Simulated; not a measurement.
# TaC3: one candidate of a structure search

Where does this trial cell of TaC3 go when cell and atoms are let free?

Program: an electronic-structure code. Level of theory: DFT PBE, scalar-relativistic, plane waves, PAW. These are calculated values, not measurements.

**1. The system as given**

It takes space group Pm-3m (No. 221, cubic). Conventional cell: a = 3.762 Å, b = 3.762 Å, c = 3.762 Å, α = 90.00°, β = 90.00°, γ = 90.00°. Ta (site symmetry m-3m) is surrounded by 12 C at 2.66 Å. Around C (site symmetry 4/mmm) lie 4 Ta at 2.66 Å and 8 C at 2.66 Å.

As a file:

```cif
data_structure
_symmetry_space_group_name_H-M 'Pm-3m'
_symmetry_Int_Tables_number 221
_cell_length_a 3.7624
_cell_length_b 3.7624
_cell_length_c 3.7624
_cell_angle_alpha 90.000
_cell_angle_beta 90.000
_cell_angle_gamma 90.000
_cell_volume 53.26
loop_
_atom_site_label
_atom_site_type_symbol
_atom_site_symmetry_multiplicity
_atom_site_Wyckoff_symbol
_atom_site_fract_x
_atom_site_fract_y
_atom_site_fract_z
_atom_site_occupancy
Ta1 Ta 1 a 0.00000 0.00000 0.00000 1
C1 C 3 c 0.00000 0.50000 0.50000 1
```

The cell is invented: species swapped into a database cell of GaFe3 (Pm-3m, No. 221), with Ta on the Ga sites and C on the Fe sites. Its size is a rough estimate.

**2. A first look at the guess**

input.yaml reads:

```yaml
crystal:
  lattice:
    - [3.76244548, 0.0, 0.0]
    - [0.0, 3.76244548, 0.0]
    - [0.0, 0.0, 3.76244548]
  atoms:
    - { symbol: Ta, position: [0.0, 0.0, 0.0] }
    - { symbol: C, position: [0.0, 0.5, 0.5] }
    - { symbol: C, position: [0.5, 0.0, 0.5] }
    - { symbol: C, position: [0.5, 0.5, 0.0] }
basis:
  ecutwfc: 420
kpoints:
  mp_grid: { grid: [4, 4, 4] }
hamiltonian:
  xc: pbe
scf:
  occupations: { method: gaussian, width: 0.1 }
  lower_state_search: "off"
output:
  forces: true
  stress: true
  eigenvalues: true
```

Run with:

```console
$ dft run input.yaml --threads 1 --pin off --max-ram 2560MiB --backend cpu --events-out ev --progress --plain --runs-dir out
```

What it wrote (excerpt; [...] marks lines left out):

```text
[...]
SCF converged after 6 iterations
Free energy (F): -10673.705636 eV
[...]
E sigma→0 (E₀):  -10673.694941 eV
Entropy (-TS):   -0.021388 eV (-5.347 meV/atom)
Fermi energy:    9.774021 eV
[...]
--- Forces (eV/Å), atoms counted from 1 ---
  atom   1  Ta    -0.00000000     0.00000000     0.00000000
  atom   2  C      0.00000000    -0.00000000    -0.00000000
  atom   3  C      0.00000000    -0.00000000     0.00000000
  atom   4  C      0.00000000    -0.00000000     0.00000000
[...]
--- Stress (GPa, compression-positive) ---
      -44.675059       0.000000       0.000000
        0.000000     -44.675059       0.000000
        0.000000       0.000000     -44.675059
  P = ⅓ Tr σ = -44.6751 GPa (-446.751 kbar)
--- Band table (eV; the first three rows and the last of 10) ---
  k-point 0: bands = ["-60.1714", "-26.4202", "-26.4202", "-26.4202", "-3.3500", "2.0849", "2.0849", "6.5788", "6.5788", "6.5788", "10.2926", "10.2926", "10.3047", "10.3047", "10.3047", "10.4309", "10.4309"]
[...]
```

Run time: 1.5 s. Hardware: 1 thread of Intel Xeon Platinum 8259CL at 2.50GHz (Skylake/Cascade Lake), shared host; peak memory 0.34 GiB.

Read-out: pressure -44.7 GPa, largest force 0.00 eV/Å, gap on this mesh none (metal). A cheap, loose relaxation comes first.

**3. Coarse relaxation**

Changes to input.yaml since step 2:

```diff
@@ -23 +23,6 @@
   eigenvalues: true
+relax:
+  adjacent_minimum: "off"
+  f_tol: 0.04
+  max_steps: 70
+  cell: { stress_tol: 0.4 }
```

Run with:

```console
$ dft run input.yaml --threads 1 --pin off --max-ram 2560MiB --backend cpu --events-out ev --progress --plain --runs-dir out
```

What it wrote:

```text
Warning: RAYON_NUM_THREADS=1 ignored (pool sized by the plan → 1); use --threads N
Engine: dft, x86_64-unknown-linux-gnu
Pseudopotentials: kind: paw
Pseudopotential: Ta, paw, valence charge 13, recommended cutoff 420 eV (normal), Ta.paw
Pseudopotential: C, paw, valence charge 4, recommended cutoff 420 eV (normal), C.paw
Functional definition: PBE
  parameter kappa = 0.804
  parameter beta = 0.06672455060314922
  exchange = pbe_x(kappa = kappa, mu = beta*pi^2/3)
  correlation = pbe_c(beta = beta)
Crystal: 4 atoms, lattice volume = 53.261 Å³
Basis set: ecut = 420 eV, 1021 PW (Γ), exchange–correlation on 54×54×54 points (8 copies of the dense FFT grid, shifted against one another)
Bands: 17, of which v1, the nominal top of the filled ones, is band 13 counted from 1 (12 counted from 0)
Symmetry: 48 space group operations
Space group: Pm-3m (ITA 221), of the structure as read, at distance tolerance 3.8e-5 Å
k-points: 10 of 64
Non-local potential: Ta, projectors of the file, l = 0: 3, l = 1: 2, l = 2: 2, l = 3: 1
Non-local potential: C, projectors of the file, l = 0: 2, l = 1: 2, l = 2: 1
PAW form: soft (Blöchl's): semilocal exchange-correlation on the pseudo side does not see the compensation charge
PAW one-centre angular grid: Ta, 590 points (default); XC on 64 Gauss nodes
PAW one-centre angular grid: C, 110 points (default); XC on 64 Gauss nodes
Initial density: superposition of atomic densities (neutral atoms: chi_scale 0, normalization atom), corrected by the library's trained network
Initial wavefunctions: pseudopotential atomic-orbital guess
Functional: x = pbe(κ = 0.804, μ = 0.2195149727645171), c = pbe(β = 0.06672455060314922)
SCF iter   1: F=—  HF=-10673.707546 eV  |F-HF|=—  |Δ(HF+E_count)|=         —  Δρ=5.38e-3  dr2=2.61e-2  ethr=1.77e-3  ⟨swp⟩=5.2  Hψ=786  notcnv=0
preconditioner: auto → Kerker (q_TF=auto, 2.405 Å⁻¹)  [metal: Δε(μ)=0.029 eV  Ē_g=6.571 eV  σ=0.100 eV  W_gap=0.16  n_scr=18 (ndim 8)  ℏωp=21.0 eV  f_vac=0.000  D(μ)=4.01/eV (n_scr^D=32)]
SCF iter   2: F=—  HF=-10673.705475 eV  |F-HF|=—  |Δ(HF+E_count)|=   2.07e-3  Δρ=2.31e-3  dr2=2.87e-3  ethr=1.04e-4  ⟨swp⟩=1.1  Hψ=255  notcnv=0
SCF iter   3: F=—  HF=-10673.705601 eV  |F-HF|=—  |Δ(HF+E_count)|=   1.26e-4  Δρ=6.76e-4  dr2=1.30e-4  ethr=1.15e-5  ⟨swp⟩=1.8  Hψ=199  notcnv=0
SCF iter   4: F=—  HF=-10673.705646 eV  |F-HF|=—  |Δ(HF+E_count)|=   4.54e-5  Δρ=8.88e-5  dr2=3.12e-6  ethr=5.20e-7  ⟨swp⟩=2.4  Hψ=258  notcnv=0
SCF iter   5: F=—  HF=-10673.705636 eV  |F-HF|=—  |Δ(HF+E_count)|=   1.07e-5  Δρ=1.79e-5  dr2=2.69e-7  ethr=1.25e-8  ⟨swp⟩=2.1  Hψ=219  notcnv=0
SCF iter   6: F=-10673.705636 eV  HF=-10673.705636 eV  |F-HF|=1.56e-10  |Δ(HF+E_count)|=   7.24e-8  Δρ=4.61e-6  dr2=1.91e-8  ethr=4.00e-10  ⟨swp⟩=4.6  Hψ=548  notcnv=0
SCF 1 converged in 6 iterations: F = -10673.705636 eV  dr2 = 1.91e-8
relax step   1: F+E_penalty+E_count = -10673.70563567 eV  Δ(F+E_penalty+E_count) = +0.000e0 eV  max|allowed force component| = 3.482e-30 eV/Å  Δτ_max = 0.0000 Å  P = -44.675 GPa  Ω = 53.261 Å³  (6 SCF iters, dr2 threshold 1.00e-7 eV, accepted)
Crystal: 4 atoms, lattice volume = 45.845 Å³
Basis set: ecut = 420 eV, 895 PW (Γ), exchange–correlation on 54×54×54 points (8 copies of the dense FFT grid, shifted against one another)
Initial density: handed on by an earlier stage of this run
Initial wavefunctions: those handed on with the density
iter 1 solved again at ethr=2.35e-4 eV; its pass at ethr=3.10e-3 eV (dr2=5.87e-2 eV) is discarded
SCF iter   1: F=—  HF=-10675.699298 eV  |F-HF|=—  |Δ(HF+E_count)|=         —  Δρ=1.09e-2  dr2=6.03e-2  ethr=2.35e-4  ⟨swp⟩=1.0  Hψ=1130  notcnv=0
preconditioner: auto → none  [insulator: Δε(μ)=0.240 eV  Ē_g=7.374 eV  σ=0.100 eV  W_gap=0.50  n_scr=6 (ndim 8)  ℏωp=22.6 eV  f_vac=0.000  D(μ)=2.14/eV (n_scr^D=18)  ε∞_Penn≈10.4]
SCF iter   2: F=—  HF=-10675.686217 eV  |F-HF|=—  |Δ(HF+E_count)|=   1.31e-2  Δρ=2.95e-3  dr2=4.74e-3  ethr=2.35e-4  ⟨swp⟩=2.1  Hψ=273  notcnv=0
SCF iter   3: F=—  HF=-10675.685549 eV  |F-HF|=—  |Δ(HF+E_count)|=   6.67e-4  Δρ=1.31e-3  dr2=6.13e-4  ethr=1.90e-5  ⟨swp⟩=2.0  Hψ=231  notcnv=0
SCF iter   4: F=—  HF=-10675.685596 eV  |F-HF|=—  |Δ(HF+E_count)|=   4.71e-5  Δρ=2.99e-4  dr2=1.26e-5  ethr=2.45e-6  ⟨swp⟩=2.1  Hψ=242  notcnv=0
SCF iter   5: F=—  HF=-10675.685610 eV  |F-HF|=—  |Δ(HF+E_count)|=   1.34e-5  Δρ=1.57e-5  dr2=8.08e-8  ethr=5.03e-8  ⟨swp⟩=2.7  Hψ=277  notcnv=0
SCF iter   6: F=-10675.685610 eV  HF=-10675.685610 eV  |F-HF|=1.93e-10  |Δ(HF+E_count)|=   6.08e-9  Δρ=2.85e-6  dr2=1.12e-9  ethr=3.23e-10  ⟨swp⟩=2.1  Hψ=607  notcnv=0
SCF 2 converged in 6 iterations: F = -10675.685610 eV  dr2 = 1.12e-9
relax step   2: F+E_penalty+E_count = -10675.68560957 eV  Δ(F+E_penalty+E_count) = -1.980e0 eV  max|allowed force component| = 1.911e-30 eV/Å  Δτ_max = 0.0000 Å  P = -38.503 GPa  Ω = 45.845 Å³  energy of the carried Pulay correction = +1.316e-2 eV  (6 SCF iters, dr2 threshold 4.00e-7 eV, accepted)
Crystal: 4 atoms, lattice volume = 39.152 Å³
Basis set: ecut = 420 eV, 751 PW (Γ), exchange–correlation on 54×54×54 points (8 copies of the dense FFT grid, shifted against one another)
iter 1 solved again at ethr=2.45e-4 eV; its pass at ethr=3.10e-3 eV (dr2=6.11e-2 eV) is discarded
SCF iter   1: F=—  HF=-10676.978794 eV  |F-HF|=—  |Δ(HF+E_count)|=         —  Δρ=1.40e-2  dr2=6.26e-2  ethr=2.45e-4  ⟨swp⟩=1.1  Hψ=1151  notcnv=0
preconditioner: auto → none  [insulator: Δε(μ)=0.375 eV  Ē_g=8.285 eV  σ=0.100 eV  W_gap=0.50  n_scr=6 (ndim 8)  ℏωp=24.5 eV  f_vac=0.000  D(μ)=2.12/eV (n_scr^D=18)  ε∞_Penn≈9.7]
SCF iter   2: F=—  HF=-10676.960156 eV  |F-HF|=—  |Δ(HF+E_count)|=   1.86e-2  Δρ=4.16e-3  dr2=5.76e-3  ethr=2.45e-4  ⟨swp⟩=2.1  Hψ=259  notcnv=0
SCF iter   3: F=—  HF=-10676.958845 eV  |F-HF|=—  |Δ(HF+E_count)|=   1.31e-3  Δρ=1.03e-3  dr2=5.20e-4  ethr=2.31e-5  ⟨swp⟩=2.0  Hψ=240  notcnv=0
SCF iter   4: F=—  HF=-10676.958781 eV  |F-HF|=—  |Δ(HF+E_count)|=   6.38e-5  Δρ=3.22e-4  dr2=1.27e-5  ethr=2.08e-6  ⟨swp⟩=2.1  Hψ=236  notcnv=0
SCF iter   5: F=—  HF=-10676.958794 eV  |F-HF|=—  |Δ(HF+E_count)|=   1.29e-5  Δρ=2.32e-5  dr2=1.74e-7  ethr=5.08e-8  ⟨swp⟩=2.4  Hψ=255  notcnv=0
SCF iter   6: F=-10676.958794 eV  HF=-10676.958794 eV  |F-HF|=4.55e-11  |Δ(HF+E_count)|=   4.46e-8  Δρ=2.13e-6  dr2=7.19e-10  ethr=6.95e-10  ⟨swp⟩=2.8  Hψ=625  notcnv=0
SCF 3 converged in 6 iterations: F = -10676.958794 eV  dr2 = 7.19e-10
relax step   3: F+E_penalty+E_count = -10676.95879420 eV  Δ(F+E_penalty+E_count) = -1.273e0 eV  max|allowed force component| = 7.889e-31 eV/Å  Δτ_max = 0.0000 Å  P = -18.427 GPa  Ω = 39.152 Å³  energy of the carried Pulay correction = +2.686e-2 eV  (6 SCF iters, dr2 threshold 4.00e-7 eV, accepted)
Crystal: 4 atoms, lattice volume = 35.924 Å³
Basis set: ecut = 420 eV, 739 PW (Γ), exchange–correlation on 54×54×54 points (8 copies of the dense FFT grid, shifted against one another)
iter 1 solved again at ethr=9.04e-5 eV; its pass at ethr=3.10e-3 eV (dr2=2.26e-2 eV) is discarded
SCF iter   1: F=—  HF=-10677.163171 eV  |F-HF|=—  |Δ(HF+E_count)|=         —  Δρ=8.93e-3  dr2=2.28e-2  ethr=9.04e-5  ⟨swp⟩=1.0  Hψ=1173  notcnv=0
preconditioner: auto → none  [insulator: Δε(μ)=0.410 eV  Ē_g=8.870 eV  σ=0.100 eV  W_gap=0.50  n_scr=6 (ndim 8)  ℏωp=25.5 eV  f_vac=0.000  D(μ)=2.13/eV (n_scr^D=18)  ε∞_Penn≈9.3]
SCF iter   2: F=—  HF=-10677.156171 eV  |F-HF|=—  |Δ(HF+E_count)|=   7.00e-3  Δρ=2.78e-3  dr2=2.29e-3  ethr=9.04e-5  ⟨swp⟩=2.7  Hψ=254  notcnv=0
SCF iter   3: F=—  HF=-10677.155667 eV  |F-HF|=—  |Δ(HF+E_count)|=   5.04e-4  Δρ=4.61e-4  dr2=8.21e-5  ethr=9.17e-6  ⟨swp⟩=2.2  Hψ=243  notcnv=0
SCF iter   4: F=—  HF=-10677.155670 eV  |F-HF|=—  |Δ(HF+E_count)|=   3.29e-6  Δρ=1.90e-4  dr2=3.59e-6  ethr=3.28e-7  ⟨swp⟩=2.1  Hψ=242  notcnv=0
iter 5 did not close the SCF: its close was put off for the readings that it lacked (scf_convergence_deferred on its scf_iter line)
SCF iter   5: F=-10677.155675 eV  HF=-10677.155675 eV  |F-HF|=9.87e-9  |Δ(HF+E_count)|=   4.57e-6  Δρ=1.26e-5  dr2=3.19e-8  ethr=1.44e-8  ⟨swp⟩=2.6  Hψ=292  notcnv=0
SCF iter   6: F=-10677.155675 eV  HF=-10677.155675 eV  |F-HF|=1.38e-10  |Δ(HF+E_count)|=   1.60e-9  Δρ=1.74e-6  dr2=3.63e-10  ethr=1.28e-10  ⟨swp⟩=2.1  Hψ=553  notcnv=0
SCF 4 converged in 6 iterations: F = -10677.155675 eV  dr2 = 3.63e-10
relax step   4: F+E_penalty+E_count = -10677.15567454 eV  Δ(F+E_penalty+E_count) = -1.969e-1 eV  max|allowed force component| = 1.335e-30 eV/Å  Δτ_max = 0.0000 Å  P = +1.118 GPa  Ω = 35.924 Å³  energy of the carried Pulay correction = +3.421e-2 eV  (6 SCF iters, dr2 threshold 4.00e-7 eV, accepted)
Crystal: 4 atoms, lattice volume = 36.076 Å³
iter 1 solved again at ethr=2.74e-7 eV; its pass at ethr=3.10e-3 eV (dr2=6.84e-5 eV) is discarded
SCF iter   1: F=—  HF=-10677.155859 eV  |F-HF|=—  |Δ(HF+E_count)|=         —  Δρ=4.60e-4  dr2=6.14e-5  ethr=2.74e-7  ⟨swp⟩=2.0  Hψ=1086  notcnv=0
preconditioner: auto → none  [insulator: Δε(μ)=0.464 eV  Ē_g=8.840 eV  σ=0.100 eV  W_gap=0.50  n_scr=6 (ndim 8)  ℏωp=25.5 eV  f_vac=0.000  D(μ)=2.18/eV (n_scr^D=26)  ε∞_Penn≈9.3]
SCF iter   2: F=—  HF=-10677.155838 eV  |F-HF|=—  |Δ(HF+E_count)|=   2.10e-5  Δρ=1.43e-4  dr2=6.20e-6  ethr=2.46e-7  ⟨swp⟩=2.6  Hψ=258  notcnv=0
iter 3 did not close the SCF: its close was put off for the readings that it lacked (scf_convergence_deferred on its scf_iter line)
SCF iter   3: F=-10677.155837 eV  HF=-10677.155837 eV  |F-HF|=1.46e-7  |Δ(HF+E_count)|=   1.28e-6  Δρ=2.58e-5  dr2=2.78e-7  ethr=2.48e-8  ⟨swp⟩=2.2  Hψ=246  notcnv=0
iter 4 did not close the SCF: its close was put off for the readings that it lacked (scf_convergence_deferred on its scf_iter line)
SCF iter   4: F=-10677.155837 eV  HF=-10677.155837 eV  |F-HF|=1.30e-8  |Δ(HF+E_count)|=   1.13e-8  Δρ=1.05e-5  dr2=1.11e-8  ethr=1.11e-9  ⟨swp⟩=2.2  Hψ=240  notcnv=0
iter 5 did not close the SCF: its close was put off for the readings that it lacked (scf_convergence_deferred on its scf_iter line)
SCF iter   5: F=-10677.155837 eV  HF=-10677.155837 eV  |F-HF|=2.69e-10  |Δ(HF+E_count)|=   1.46e-8  Δρ=1.00e-6  dr2=3.27e-10  ethr=4.43e-11  ⟨swp⟩=2.7  Hψ=305  notcnv=0
SCF iter   6: F=-10677.155837 eV  HF=-10677.155837 eV  |F-HF|=1.09e-11  |Δ(HF+E_count)|=  1.09e-10  Δρ=2.11e-7  dr2=1.21e-11  ethr=1.31e-12  ⟨swp⟩=1.0  Hψ=490  notcnv=0
SCF 5 converged in 6 iterations: F = -10677.155837 eV  dr2 = 1.21e-11
relax step   5: F+E_penalty+E_count = -10677.15583708 eV  Δ(F+E_penalty+E_count) = -1.625e-4 eV  max|allowed force component| = 4.561e-31 eV/Å  Δτ_max = 0.0000 Å  P = -0.017 GPa  Ω = 36.076 Å³  energy of the carried Pulay correction = +3.385e-2 eV  (6 SCF iters, dr2 threshold 4.00e-7 eV, accepted)
Basis set: ecut = 420 eV, 739 PW (Γ), exchange–correlation on 48×48×48 points (8 copies of the dense FFT grid, shifted against one another)
Initial wavefunctions: pseudopotential atomic-orbital guess (no wavefunctions were taken with the density)
iter 1 solved again at ethr=7.79e-8 eV; its pass at ethr=3.10e-3 eV (dr2=1.95e-5 eV) is discarded
SCF iter   1: F=—  HF=-10677.147694 eV  |F-HF|=—  |Δ(HF+E_count)|=         —  Δρ=5.54e-4  dr2=1.58e-5  ethr=7.79e-8  ⟨swp⟩=3.2  Hψ=1287  notcnv=0
preconditioner: auto → none  [insulator: Δε(μ)=0.461 eV  Ē_g=8.841 eV  σ=0.100 eV  W_gap=0.50  n_scr=6 (ndim 8)  ℏωp=25.5 eV  f_vac=0.000  D(μ)=2.17/eV (n_scr^D=26)  ε∞_Penn≈9.3]
SCF iter   2: F=—  HF=-10677.147731 eV  |F-HF|=—  |Δ(HF+E_count)|=   3.79e-5  Δρ=2.74e-4  dr2=3.27e-6  ethr=6.33e-8  ⟨swp⟩=2.0  Hψ=243  notcnv=0
SCF iter   3: F=—  HF=-10677.147745 eV  |F-HF|=—  |Δ(HF+E_count)|=   1.32e-5  Δρ=5.62e-5  dr2=4.42e-7  ethr=1.31e-8  ⟨swp⟩=2.0  Hψ=250  notcnv=0
SCF iter   4: F=—  HF=-10677.147741 eV  |F-HF|=—  |Δ(HF+E_count)|=   4.03e-6  Δρ=7.56e-6  dr2=5.15e-9  ethr=1.77e-9  ⟨swp⟩=2.1  Hψ=254  notcnv=0
iter 5 did not close the SCF: its close was put off for the readings that it lacked (scf_convergence_deferred on its scf_iter line)
SCF iter   5: F=-10677.147741 eV  HF=-10677.147741 eV  |F-HF|=4.73e-11  |Δ(HF+E_count)|=   6.81e-9  Δρ=8.34e-7  dr2=7.05e-11  ethr=2.06e-11  ⟨swp⟩=2.0  Hψ=253  notcnv=0
SCF iter   6: F=-10677.147741 eV  HF=-10677.147741 eV  |F-HF|=1.82e-12  |Δ(HF+E_count)|=  5.82e-11  Δρ=4.54e-8  dr2=5.08e-13  ethr=1.00e-12  ⟨swp⟩=2.0  Hψ=487  notcnv=0
SCF 6 converged in 6 iterations: F = -10677.147741 eV  dr2 = 5.08e-13
relax step   6: F+E_penalty+E_count = -10677.14774063 eV  Δ(F+E_penalty+E_count) = +8.096e-3 eV  max|allowed force component| = 1.233e-30 eV/Å  Δτ_max = 0.0000 Å  P = -0.367 GPa  Ω = 36.076 Å³  stress off target by 3.67e-1 GPa  SCF on the basis re-selected at this cell (its energy is not comparable with the rows above)  (6 SCF iters)
basis re-selected at this cell: Δ(F+E_penalty+E_count) = +8.096e-3 eV, ΔP = -0.350 GPa vs the last step (what re-selecting the basis moved, of the pressure what is left beyond the Pulay correction that the steps carried, after the strain that the cell walked since its last selection, with what the two solves' SCF thresholds leave and, on support functions, any second-order correction that the steps lacked; it is no measure of the basis error at this ecutwfc). The dense FFT grid was sized anew with the basis: this SCF ran on 24×24×24 points, the steps before it on 27×27×27, so part of this shift can come from that change (see relax.cell in the input reference). This SCF's stress stands 3.67e-1 GPa from its target on what of the cell is left free (relax.cell.stress_tol is 4.00e-1 GPa) and its largest allowed force component is 1.23e-30 eV/Å (relax.f_tol is 4.00e-2 eV/Å): within both
SCF converged after 6 iterations
Free energy (F): -10677.147741 eV
Harris-Foulkes:  -10677.147741 eV  (|F-HF|=1.82e-12)
Internal energy: -10677.136876 eV  (E = F + TS)
E sigma→0 (E₀):  -10677.142309 eV
Entropy (-TS):   -0.010864 eV (-2.716 meV/atom)
Fermi energy:    16.358938 eV
--- Per-component energies (eV) ---
  E_band       = -52.920907
  E_kinetic    = 613.494486
  E_local      = -700.467809  (includes V_loc(G=0)·N_el)
  E_nonlocal   = 97.990113
  E_hartree    = 221.958657
  E_xc         = -360.520076
  E_vxc        = -380.007638  (∫ρ·V_xc dr)
  E_paw        = -8690.151806  (= ΣΔE_a)
  E_vpaw       = -127.847586  (= ΣTr[D̂ρ^β])
  E_aug_tail   = 0.000230  (compensation charges beyond the density's cutoff)
  E_ewald      = -1859.440672
  E_smearing   = -0.010864  (= −TS)
  E_closure    = 0.000000  (closes the sum)
  Σ components = -10677.147741   (vs F -10677.147741, Δ=0.00e0)
--- Forces (eV/Å), atoms counted from 1 ---
  atom   1  Ta     0.00000000     0.00000000     0.00000000
  atom   2  C     -0.00000000     0.00000000    -0.00000000
  atom   3  C     -0.00000000     0.00000000     0.00000000
  atom   4  C      0.00000000    -0.00000000    -0.00000000
  max |Σ_I F_I| component: 1.22e-30 eV/Å
--- Stress (GPa, compression-positive) ---
       -0.367060      -0.000000       0.000000
       -0.000000      -0.367060       0.000000
        0.000000       0.000000      -0.367060
  P = ⅓ Tr σ = -0.3671 GPa (-3.671 kbar)
--- Band table (eV; the first three rows and the last of 10) ---
  k-point 0: bands = ["-52.7735", "-19.1914", "-19.1914", "-19.1914", "-0.1973", "7.7748", "7.7748", "11.5211", "11.5211", "11.5211", "16.8190", "16.8190", "16.8190", "17.2235", "17.2235", "17.2235", "18.4356"]
  k-point 1: bands = ["-52.7695", "-19.3208", "-19.1768", "-19.1768", "0.6849", "5.9829", "8.4277", "11.0390", "11.0390", "12.9519", "13.5291", "15.0443", "15.0443", "17.3840", "18.9107", "19.7065", "19.7065"]
  k-point 2: bands = ["-52.7654", "-19.4469", "-19.1622", "-19.1622", "2.8493", "3.1475", "10.0602", "10.4871", "10.4871", "10.7396", "15.0574", "15.0574", "15.6184", "17.1175", "17.5544", "18.7004", "18.7004"]
  k-point 9: bands = ["-52.7493", "-19.3739", "-19.3739", "-19.3739", "5.1327", "5.1327", "5.1327", "8.7421", "10.8130", "10.8130", "10.8130", "19.2557", "19.2557", "20.4629", "20.4629", "20.4629", "21.1503"]
--- Relaxed structure (5 steps of the walk, 5 accepted, 1 SCFs on fresh bases) ---
  F+E_penalty+E_count = -10677.14774063 eV   max|allowed force component| = 1.233e-30 eV/Å   (the final SCF, on the basis selected at the relaxed cell)
  cell:  # Å, volume = 36.0760 Å³
    - [3.304250390448495, -1.6571022229831837e-33, -1.6049416203226965e-35]
    - [-2.6842648599897096e-33, 3.304250390448495, 0.0]
    - [-2.0703746902162785e-33, 0.0, 3.304250390448495]
  atoms:
    - { symbol: Ta, position: [-5.332109225411564e-37, -1.2663759410365891e-36, -2.399449151437347e-36] }
    - { symbol: C, position: [-1.0131007528289973e-35, 0.5, 0.5] }
    - { symbol: C, position: [0.5, -3.932430553744778e-36, 0.5] }
    - { symbol: C, position: [0.5, 0.5, -7.998163838123481e-37] }
```

Wall time 11 s (1 thread of Intel Xeon Platinum 8259CL at 2.50GHz (Skylake/Cascade Lake), shared host); peak memory 0.36 GiB.

Relaxation path:

```csv
step,energy from step 1 (eV/cell),largest force component (eV/Å),pressure (GPa),volume (Å³)
1,0.0000,0.0000,-44.68,53.26
2,-1.9800,0.0000,-38.50,45.85
3,-3.2532,0.0000,-18.43,39.15
4,-3.4500,0.0000,1.12,35.92
5,-3.4502,0.0000,-0.02,36.08
6,-3.4421,0.0000,-0.37,36.08
```

Step 1 is the start. Step 6 repeats the geometry before it on a plane-wave basis chosen anew for that cell, so its energy need not be comparable with the rows above.

|  | before | after | change |
| --- | --- | --- | --- |
| a (Å) | 3.762 | 3.304 | -12.2 % |
| b (Å) | 3.762 | 3.304 | -12.2 % |
| c (Å) | 3.762 | 3.304 | -12.2 % |
| volume (Å³/atom) | 13.32 | 9.02 | -32.3 % |
| shortest distance (Å) | 2.660 | 2.336 | -12.2 % |
| space group (0.01 Å) | Pm-3m | Pm-3m | same |

Forces and stress were held to the start's 48 operations: a distortion of lower symmetry was not tested.

[end of part 1 of 3]
